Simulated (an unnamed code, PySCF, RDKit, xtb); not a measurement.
# AlBSiF2: from the formula to a structure, part 2 of 2

Only the formula AlBSiF2 is given. Aim: find the structure of lowest free energy at 298.15 K, then its properties.

xtb, the unnamed code and PySCF; isolated molecules. The steps go on from the part before.

### Step 11. c541a at CCSD(T)/def2-SVP

The input, input.yaml:

```yaml
crystal:
  periodic: [false, false, false]
  atoms:
    - {symbol: Al, position_ang: [-3.191905, -0.208629, -2.106210]}
    - {symbol: B, position_ang: [-3.583109, -1.834446, -0.721763]}
    - {symbol: F, position_ang: [-3.666781, -2.207097, 0.540545]}
    - {symbol: F, position_ang: [-2.807693, 1.400757, -2.400697]}
    - {symbol: Si, position_ang: [-3.751934, -2.499892, -2.649150]}
basis:
  gaussian:
    orbitals: def2-SVP
magnetization:
  spin_polarized: true
  initial_magnetization: 2
correlation:
  method: ccsd_t
  frozen_orbitals: {Al: 5, B: 1, F: 1, Si: 5}
scf:
  omitted_lower_state_checks: [cluster_reference]
```

On the command line:

```
$ dft run input.yaml --threads 1 --pin off --max-ram 2610MiB --events-out events.jsonl --progress --plain --runs-dir runs
```

What it wrote (excerpt; [...] marks lines left out):

```text
Warning: RAYON_NUM_THREADS=1 ignored (pool sized by the plan → 1); use --threads N
Functional definition: HF
  name "HF"
[...]
721 factors; integrals over basis functions are off by at most 7.7e-4 eV
[...]
mean field -20519.68730618 eV, -754.0845997586 hartree, gradient 6.0e-6 eV, S^2 2.023268; 4 other end points of the search recorded, 0 dependent functions left out
13 core orbitals not correlated: weight in the atoms' cores, before any rotation towards them, 1.000 or more for the frozen orbitals, at most 0.000 for the correlated occupied ones
reference -20519.68730618 eV, -754.0845997586 hartree; 13, 11 occupied and 52, 54 virtual orbitals, 721 factors
second order -15.50111795 eV of doubles, -0.00000000 eV of singles
cycle   1  -15.65344121 eV  change   -1.5e-1 eV  update   1.2e-1
[...]
cycle  13  -16.20351487 eV  change   -1.0e-5 eV  update   1.5e-5
perturbative correction -0.49183264 eV, -0.0180745163 hartree
Total energy: -20536.38265370 eV, -754.6981424633 hartree
Checks for a lower state left out: cluster_reference
```

It took 32 s on 1 thread of AMD EPYC (Zen 3), shared host.

For c914a the log finds that unrestricted Hartree-Fock orbitals lie lower, a sign to watch the closed-shell reference there.

### Step 12. Free energies and the winner

Energies in kcal/mol from c914a; G adds the thermal terms to the CCSD(T)/def2-SVP + MP2/def2-TZVPP - MP2/def2-SVP energy. The columns left of the relaxed level are at the tight-binding geometries.

```
label                SMILES     spin  HF/STO-3G  r2SCAN-D4/def2-SVP  BLYP-D3(BJ)/def2-SVP  HF/def2-SVP  MP2/def2-SVP  CCSD(T)/def2-SVP + MP2/def2-TZVPP - MP2/def2-SVP     G  share at equilibrium     T1
c914a     F[B]1[Si][Al]1[F]  singlet        0.0                 0.0                   0.0          0.0           0.0                                               0.0   0.0               100.0 %  0.017
c441b  [F][Al]([F])[B]=[Si]  triplet       -2.2                27.8                  27.2         -8.5          27.6                                              24.5  22.8               < 0.1 %  0.017
c541a     F[B]1[Si][Al]1[F]  triplet        6.6                21.1                  24.0          9.0          30.3                                              27.3  25.7               < 0.1 %  0.020
```

Lowest found: c914a, `F[B]1[Si][Al]1[F]`, a singlet of point group Cs. Bond lengths: B2–F3 1.312 Å, Al1–F4 1.675 Å, Al1–Si5 2.279 Å, B2–Si5 1.885 Å. Angles: F3–B2–Si5 165.8°, F4–Al1–Si5 172.6°, Al1–Si5–B2 67.2°.

```xyz
5

Al    1.1739    2.1866   -0.4688
B     0.0134    1.6439    1.4734
F    -1.2619    1.7767    1.7521
F     0.8751    2.8389   -1.9823
Si    1.8628    1.2792    1.5052
```

### Step 13. Density, orbitals and dipole (PBE0/def2-TZVPD)

The input, input.yaml:

```yaml
crystal:
  periodic: [false, false, false]
  atoms:
    - {symbol: Al, position_ang: [1.173912, 2.186621, -0.468837]}
    - {symbol: B, position_ang: [0.013353, 1.643948, 1.473358]}
    - {symbol: F, position_ang: [-1.261892, 1.776731, 1.752061]}
    - {symbol: F, position_ang: [0.875095, 2.838879, -1.982343]}
    - {symbol: Si, position_ang: [1.862838, 1.279165, 1.505206]}
basis:
  gaussian: {orbitals: def2-TZVPD}
hamiltonian: {xc: pbe0}
output: {forces: true, orbitals: {seedname: orbitals}}
```

On the command line:

```
$ dft run input.yaml --threads 1 --pin off --max-ram 2610MiB --events-out events.jsonl --progress --plain --runs-dir runs
```

What it wrote (excerpt; [...] marks lines left out):

```text
Warning: RAYON_NUM_THREADS=1 ignored (pool sized by the plan → 1); use --threads N
Functional definition: PBE0
  name "PBE0"
[...]
1149 factors; their error is unknown
[...]
mean field -20576.70251655 eV, -756.1798700933 hartree, gradient 5.2e-5 eV, S^2 0.000000; 0 other end points of the search recorded, 0 dependent functions left out
[...]
reference -20576.70255722 eV, -756.1798715880 hartree; 25, 25 occupied and 178, 178 virtual orbitals, 1149 factors
Total energy: -20576.70255722 eV, -756.1798715880 hartree
Atom 0 at     1.173912     2.186621    -0.468837 Å, force    -0.156534     0.241169    -0.536337 eV/Å
Atom 1 at     0.013353     1.643948     1.473358 Å, force    -0.312020    -0.009651     0.171611 eV/Å
Atom 2 at    -1.261892     1.776731     1.752061 Å, force     0.770038    -0.069269    -0.194187 eV/Å
Atom 3 at     0.875095     2.838879    -1.982343 Å, force     0.177135    -0.339574     0.777150 eV/Å
Atom 4 at     1.862838     1.279165     1.505206 Å, force    -0.478619     0.177323    -0.218237 eV/Å
Dipole moment:     0.117232    -0.036882     0.036775 e Å
```

Wall time 23 s (1 thread of AMD EPYC (Zen 3), shared host); peak memory 0.47 GiB.

### Step 14. Frequencies after a tight-binding relaxation (GFN2-xTB)

The input, start.xyz:

```xyz
5
c914a
Al     1.173912     2.186621    -0.468837
B      0.013353     1.643948     1.473358
F     -1.261892     1.776731     1.752061
F      0.875095     2.838879    -1.982343
Si     1.862838     1.279165     1.505206
```

On the command line:

```
$ xtb start.xyz --gfn 2 --ohess tight
```

What it wrote (excerpt; [...] marks lines left out):

```text
* xtb version 6.7.1
[...]
          :  # basis functions                  32          :
[...]
          :  # electrons                        24          :
[...]
          :  Hamiltonian                  GFN2-xTB          :
[...]
          :  net charge                          0          :
          :  unpaired electrons                  0          :
[...]
   *** convergence criteria satisfied after 19 iterations ***
[...]
   *** GEOMETRY OPTIMIZATION CONVERGED AFTER 11 ITERATIONS ***
[...]
   *** convergence criteria satisfied after 3 iterations ***
[...]
         ::                     SUMMARY                     ::
         :::::::::::::::::::::::::::::::::::::::::::::::::::::
         :: total energy             -13.508157734881 Eh    ::
         :: gradient norm              0.000207392125 Eh/a0 ::
         :: HOMO-LUMO gap              1.423594793021 eV    ::
         ::.................................................::
         :: SCC energy               -13.561831771572 Eh    ::
         :: -> isotropic ES            0.038386443318 Eh    ::
         :: -> anisotropic ES          0.001067766509 Eh    ::
         :: -> anisotropic XC         -0.011148913783 Eh    ::
         :: -> dispersion             -0.002459701755 Eh    ::
         :: repulsion energy           0.053674036692 Eh    ::
         :: add. restraining           0.000000000000 Eh    ::
         :: total charge               0.000000000000 e     ::
         :::::::::::::::::::::::::::::::::::::::::::::::::::::
[...]
        12        2.0000           -0.2839015              -7.7254 (HOMO)
        13                         -0.2315854              -6.3018 (LUMO)
[...]
     #   Z          covCN         q      C6AA      α(0)
     1  13 Al       2.460     0.205   100.723    20.723
     2   5 B        2.548     0.164    20.011     7.686
     3   9 F        0.722    -0.299    12.323     4.145
     4   9 F        0.672    -0.222    11.487     4.001
     5  14 Si       1.865     0.153   196.133    29.762
[...]
          | TOTAL ENERGY              -13.508157734877 Eh   |
          | TOTAL ENTHALPY            -13.491755900125 Eh   |
          | TOTAL FREE ENERGY         -13.530513290224 Eh   |
          | GRADIENT NORM               0.000207065290 Eh/α |
[...]
```

### Step 15. Electronic excitations (TD-B3LYP/def2-SVPD)

An in-house driver calls PySCF's response routines at TD-B3LYP/def2-SVPD; it has no typed input.

What it wrote:

```text
coarse grid: 6512 points
cycle   1  E = -756.0454412933  dE =  4.216e-01  |g| = 6.854e-01  |ddm| = 2.886e+00
cycle   2  E = -755.7904381234  dE =  2.550e-01  |g| = 1.410e+00  |ddm| = 1.603e+00
cycle   3  E = -756.1333817209  dE = -3.429e-01  |g| = 8.303e-02  |ddm| = 9.970e-01
cycle   4  E = -756.1344208709  dE = -1.039e-03  |g| = 6.071e-02  |ddm| = 2.273e-01
cycle   5  E = -756.1357790563  dE = -1.358e-03  |g| = 1.720e-02  |ddm| = 1.255e-01
cycle   6  E = -756.1359043513  dE = -1.253e-04  |g| = 6.503e-03  |ddm| = 3.697e-02
cycle   7  E = -756.1359180263  dE = -1.368e-05  |g| = 1.972e-03  |ddm| = 1.119e-02
cycle   8  E = -756.1359194826  dE = -1.456e-06  |g| = 2.661e-04  |ddm| = 3.471e-03
final grid: 58232 points
cycle   9  E = -756.2327389062  dE = -2.081e-05  |g| = 2.297e-03  |ddm| = 3.042e-02
cycle  10  E = -756.2327348027  dE =  4.103e-06  |g| = 4.191e-03  |ddm| = 7.416e-03
cycle  11  E = -756.2327401394  dE = -5.337e-06  |g| = 5.593e-04  |ddm| = 5.827e-03
cycle  12  E = -756.2327402400  dE = -1.006e-07  |g| = 3.041e-04  |ddm| = 1.173e-03
cycle  13  E = -756.2327402647  dE = -2.475e-08  |g| = 3.488e-05  |ddm| = 3.492e-04
cycle  14  E = -756.2327402649  dE = -1.892e-10  |g| = 1.990e-05  |ddm| = 6.392e-05
converged SCF energy = -756.2327402649

Static polarisability (au): isotropic 82.852, principal 69.757 82.849 95.950

Singlet excitations
state   eV       nm        f      main configurations
  1   1.7988    689.3   0.00210   H->L 1.00
  2   2.8379    436.9   0.02721   H->L+1 0.99
  3   4.0459    306.4   0.00772   H-1->L 0.58, H->L+3 0.23, H->L+2 0.15
  4   4.1765    296.9   0.00421   H->L+2 0.52, H->L+3 0.20, H-2->L 0.19
  5   4.6264    268.0   0.00116   H-2->L 0.36, H-1->L+1 0.30, H->L+3 0.12
  6   5.2396    236.6   0.02500   H->L+4 0.98
  7   5.2838    234.6   0.05036   H-2->L+1 0.94
  8   5.7138    217.0   0.00380   H->L+5 0.93

Triplet excitations (Tamm-Dancoff, eV): 1.4508 2.4675 3.1638
```

The roots found:

```csv
excited state,energy (eV),strength
1,1.799,0.0021
2,2.838,0.0272
3,4.046,0.0077
4,4.176,0.0042
5,4.626,0.0012
6,5.240,0.0250
7,5.284,0.0504
8,5.714,0.0038
```

### Step 16. NMR shieldings (GIAO PBE0/pcSseg-1)

An in-house driver calls PySCF's response routines at GIAO PBE0/pcSseg-1; it has no typed input.

What it wrote:

```text
coarse grid: 6512 points
cycle   1  E = -755.8971154375  dE =  4.444e-01  |g| = 7.078e-01  |ddm| = 2.373e+00
cycle   2  E = -755.7104803320  dE =  1.866e-01  |g| = 1.308e+00  |ddm| = 1.210e+00
cycle   3  E = -755.9828295853  dE = -2.723e-01  |g| = 7.367e-02  |ddm| = 8.074e-01
cycle   4  E = -755.9834472641  dE = -6.177e-04  |g| = 5.810e-02  |ddm| = 1.855e-01
cycle   5  E = -755.9847168283  dE = -1.270e-03  |g| = 1.385e-02  |ddm| = 1.062e-01
cycle   6  E = -755.9847741098  dE = -5.728e-05  |g| = 7.127e-03  |ddm| = 2.905e-02
cycle   7  E = -755.9847918362  dE = -1.773e-05  |g| = 1.488e-03  |ddm| = 1.005e-02
cycle   8  E = -755.9847926243  dE = -7.881e-07  |g| = 2.303e-04  |ddm| = 2.082e-03
final grid: 58232 points
cycle   9  E = -756.0217109575  dE = -3.031e-05  |g| = 2.988e-03  |ddm| = 1.197e-02
cycle  10  E = -756.0217080983  dE =  2.859e-06  |g| = 3.716e-03  |ddm| = 7.518e-03
cycle  11  E = -756.0217126258  dE = -4.528e-06  |g| = 1.084e-03  |ddm| = 5.906e-03
cycle  12  E = -756.0217130355  dE = -4.097e-07  |g| = 2.804e-04  |ddm| = 1.710e-03
cycle  13  E = -756.0217130674  dE = -3.193e-08  |g| = 7.542e-05  |ddm| = 5.726e-04
cycle  14  E = -756.0217130697  dE = -2.280e-09  |g| = 2.020e-05  |ddm| = 1.391e-04
cycle  15  E = -756.0217130698  dE = -6.639e-11  |g| = 8.059e-06  |ddm| = 1.809e-05
converged SCF energy = -756.0217130698

GIAO shielding tensors (ppm)
atom      isotropic    diamagn.    paramagn.     s11        s22        s33       span
  0 Al     424.189     794.776    -370.587    281.302    306.048    685.217    403.916
  1 B       58.982     203.728    -144.747    -14.915    -14.321    206.181    221.096
  2 F      216.325     469.402    -253.077     35.631    158.439    454.905    419.273
  3 F      253.124     471.259    -218.135    114.210    184.793    460.369    346.159
  4 Si     802.986     879.334     -76.348    651.977    751.052   1005.929    353.952
```

Isotropic shieldings, averaged over atoms that the bond graph makes equivalent (absolute, not shifts):

```
atoms  shielding (ppm)
  Al1            424.2
   B2             59.0
   F3            216.3
   F4            253.1
  Si5            803.0
```

### Step 17. The cation at the same geometry (PBE0/def2-TZVPD)

The input, input.yaml:

```yaml
basis:
  gaussian:
    orbitals: def2-TZVPD
crystal:
  periodic: [false, false, false]
  atoms:
    - symbol: Al
      position_ang: [1.173912, 2.186621, -0.468837]
    - symbol: B
      position_ang: [0.013353, 1.643948, 1.473358]
    - symbol: F
      position_ang: [-1.261892, 1.776731, 1.752061]
    - symbol: F
      position_ang: [0.875095, 2.838879, -1.982343]
    - symbol: Si
      position_ang: [1.862838, 1.279165, 1.505206]
total_charge: 1
magnetization:
  spin_polarized: true
  initial_magnetization: 1
hamiltonian:
  xc: {name: PBE0}
```

On the command line:

```
$ dft run input.yaml --threads 1 --pin off --max-ram 2610MiB --events-out events.jsonl --progress --plain --runs-dir runs
```

What it wrote:

```text
Warning: RAYON_NUM_THREADS=1 ignored (pool sized by the plan → 1); use --threads N
Functional definition: PBE0
  name "PBE0"
  parameter a = 0.25
  parameter kappa = 0.804
  parameter beta = 0.06672455060314922
  exchange = (1 - a)*pbe_x(kappa = kappa, mu = beta*pi^2/3) + a*exact_x
  correlation = pbe_c(beta = beta)
1149 factors; their error is unknown
mean field evaluation 1: about -20553.8996 eV, gradient 6.6e1 eV
mean field evaluation 2: about -20413.5871 eV, gradient 1.9e2 eV
mean field evaluation 4: about -20567.3816 eV, gradient 1.5e1 eV
mean field evaluation 8: about -20568.5377 eV, gradient 1.4e-1 eV
mean field evaluation 16: about -20568.5728 eV, gradient 7.6e-4 eV
mean field -20568.57281768 eV, -755.8811091702 hartree, gradient 3.5e-5 eV, S^2 0.754662; 0 other end points of the search recorded, 0 dependent functions left out
reference -20568.57285810 eV, -755.8811106559 hartree; 25, 24 occupied and 178, 179 virtual orbitals, 1149 factors
Total energy: -20568.57285810 eV, -755.8811106559 hartree
```

It took 37 s on 1 thread of AMD EPYC (Zen 3), shared host; peak memory 0.56 GiB.

Difference from the parent: 8.13 eV.

### Step 18. The anion at the same geometry (PBE0/def2-TZVPD)

The input, input.yaml:

```yaml
crystal:
  periodic: [false, false, false]
  atoms:
    - {symbol: Al, position_ang: [1.173912, 2.186621, -0.468837]}
    - {symbol: B, position_ang: [0.013353, 1.643948, 1.473358]}
    - {symbol: F, position_ang: [-1.261892, 1.776731, 1.752061]}
    - {symbol: F, position_ang: [0.875095, 2.838879, -1.982343]}
    - {symbol: Si, position_ang: [1.862838, 1.279165, 1.505206]}
basis:
  gaussian:
    orbitals: def2-TZVPD
total_charge: -1
scf:
  lower_state_search: "off"
hamiltonian:
  xc: {name: PBE0}
magnetization:
  spin_polarized: true
  initial_magnetization: 1
```

On the command line:

```
$ dft run input.yaml --threads 1 --pin off --max-ram 2610MiB --events-out events.jsonl --progress --plain --runs-dir runs
```

What it wrote (excerpt; [...] marks lines left out):

```text
Warning: RAYON_NUM_THREADS=1 ignored (pool sized by the plan → 1); use --threads N
Functional definition: PBE0
  name "PBE0"
[...]
1149 factors; their error is unknown
[...]
mean field -20577.76564294 eV, -756.2189392675 hartree, gradient 4.2e-6 eV, S^2 0.757368; 0 other end points of the search recorded, 0 dependent functions left out
reference -20577.76568640 eV, -756.2189408647 hartree; 26, 25 occupied and 177, 178 virtual orbitals, 1149 factors
Total energy: -20577.76568640 eV, -756.2189408647 hartree
Checks for a lower state left out: stability, starts, cluster_reference, orbital_swaps, neighbouring_geometries, increment
```

Wall time 28 s (1 thread of AMD EPYC (Zen 3), shared host); peak memory 0.51 GiB.

Parent less the species with the added electron: 1.06 eV.

### Step 19. The triplet at the same geometry (PBE0/def2-TZVPD)

Edit input.yaml of step 18 so:

```diff
@@ -11,9 +11,6 @@
     orbitals: def2-TZVPD
-total_charge: -1
-scf:
-  lower_state_search: "off"
-hamiltonian:
-  xc: {name: PBE0}
 magnetization:
   spin_polarized: true
-  initial_magnetization: 1
+  initial_magnetization: 2
+hamiltonian:
+  xc: pbe0
```

On the command line:

```
$ dft run input.yaml --threads 1 --pin off --max-ram 2610MiB --events-out events.jsonl --progress --plain --runs-dir runs
```

What it wrote:

```text
Warning: RAYON_NUM_THREADS=1 ignored (pool sized by the plan → 1); use --threads N
Functional definition: PBE0
  name "PBE0"
  parameter a = 0.25
  parameter kappa = 0.804
  parameter beta = 0.06672455060314922
  exchange = (1 - a)*pbe_x(kappa = kappa, mu = beta*pi^2/3) + a*exact_x
  correlation = pbe_c(beta = beta)
1149 factors; their error is unknown
mean field evaluation 1: about -20571.0761 eV, gradient 3.4e1 eV
mean field evaluation 2: about -20564.7723 eV, gradient 5.7e1 eV
mean field evaluation 4: about -20575.1580 eV, gradient 2.4e0 eV
mean field evaluation 8: about -20575.1929 eV, gradient 1.2e-1 eV
mean field evaluation 16: about -20575.2285 eV, gradient 1.3e-3 eV
mean field -20575.22851185 eV, -756.1257014199 hartree, gradient 6.2e-5 eV, S^2 2.007457; 2 other end points of the search recorded, 0 dependent functions left out
reference -20575.22855674 eV, -756.1257030695 hartree; 26, 24 occupied and 177, 179 virtual orbitals, 1149 factors
Total energy: -20575.22855674 eV, -756.1257030695 hartree
```

It took 40 s on 1 thread of AMD EPYC (Zen 3), shared host; peak memory 0.57 GiB.

It lies 1.47 eV above the singlet.

### Step 20. Stability of the closed-shell solution (PBE0/def2-SVP)

Edit start.xyz of step 14 so:

```diff
@@ -1,3 +1,3 @@
 5
-c914a
+
 Al     1.173912     2.186621    -0.468837
```

The input, input.py:

```python
# F[B]1[Si][Al]1[F]
from pyscf import gto, dft

system = gto.M(
    atom='start.xyz',
    spin=0,
    verbose=3,
    basis='def2-svp',
    max_memory=1860,
)

ks = dft.RKS(system, xc='pbe0')
ks = ks.density_fit(auxbasis='def2-universal-jkfit')
ks.grids.level = 3
ks.max_cycle = 100
ks.kernel()
if not ks.converged:
    ks = ks.newton().run(ks.mo_coeff, ks.mo_occ)

energy = ks.e_tot
print('E(%s) = %.9f' % ('PBE0', energy))
mo_i, mo_e, stable_i, stable_e = ks.stability(internal=True, external=True, return_status=True)
print('stable: internal', stable_i, 'external', stable_e)
```

On the command line:

```
$ OMP_NUM_THREADS=1 python input.py
```

What it wrote:

```text
converged SCF energy = -755.7167396337
E(PBE0) = -755.716739634
<class 'pyscf.df.df_jk.DFRKS'> wavefunction is stable in the internal stability analysis
<class 'pyscf.df.df_jk.DFRKS'> wavefunction is stable in the real -> complex stability analysis
<class 'pyscf.df.df_jk.DFRKS'> wavefunction is stable in the RHF/RKS -> UHF/UKS stability analysis
stable: internal True external True
```

### Step 21. Outcome

The summary covers parts 1 to 2.

```
                                                       quantity                                                                     value
                                         lowest structure found                                            F[B]1[Si][Al]1[F], singlet, Cs
                                                  next finalist                  [F][Al]([F])[B]=[Si], triplet, 22.8 kcal/mol higher in G
                      share at equilibrium, among the finalists                                                                   100.0 %
                                                         funnel  45 starts, 20 minima at GFN2-xTB, 13 screening runs, 3 relaxed, 3 ranked
harmonic wavenumbers, lowest and highest (BLYP-D3(BJ)/def2-SVP)                                                         100 and 1392 cm⁻¹
                            rotational constants, same geometry                                             0.1458, 0.06812, 0.04643 cm⁻¹
                                dipole moment (PBE0/def2-TZVPD)                                                                    0.62 D
                                  HOMO energy (PBE0/def2-TZVPD)                                                                  -6.20 eV
                                  LUMO energy (PBE0/def2-TZVPD)                                                                  -2.79 eV
                                HOMO–LUMO gap (PBE0/def2-TZVPD)                                                                   3.41 eV
                         lowest excitation (TD-B3LYP/def2-SVPD)                                                       1.80 eV (f = 0.002)
                   strongest of the states computed, same level                                                       5.28 eV (f = 0.050)
            lowest triplet excitation, same level, Tamm-Dancoff                                                                   1.45 eV
                                     vertical ionisation energy                                                                   8.13 eV
                                     vertical electron affinity                                                                   1.06 eV
                                  vertical triplet less singlet                                                                  +1.47 eV
```

The search ends on `F[B]1[Si][Al]1[F]`. The margin of 22.8 kcal/mol over the next finalist is beyond the usual error of the last level; it says nothing of structures that weren't ranked. r2SCAN-D4/def2-SVP, BLYP-D3(BJ)/def2-SVP and MP2/def2-SVP already put its bonding pattern lowest among the structures in one piece; HF/STO-3G and HF/def2-SVP favour the triplet [F][Al]([F])[B]=[Si]. 2 minima inside the window were never screened. The search is not exhaustive (a finite list of starts, one conformer a finalist), so a lower isomer can't be ruled out. The lowest isomer need not be the one that is made and kept in a bottle, which depends on barriers.
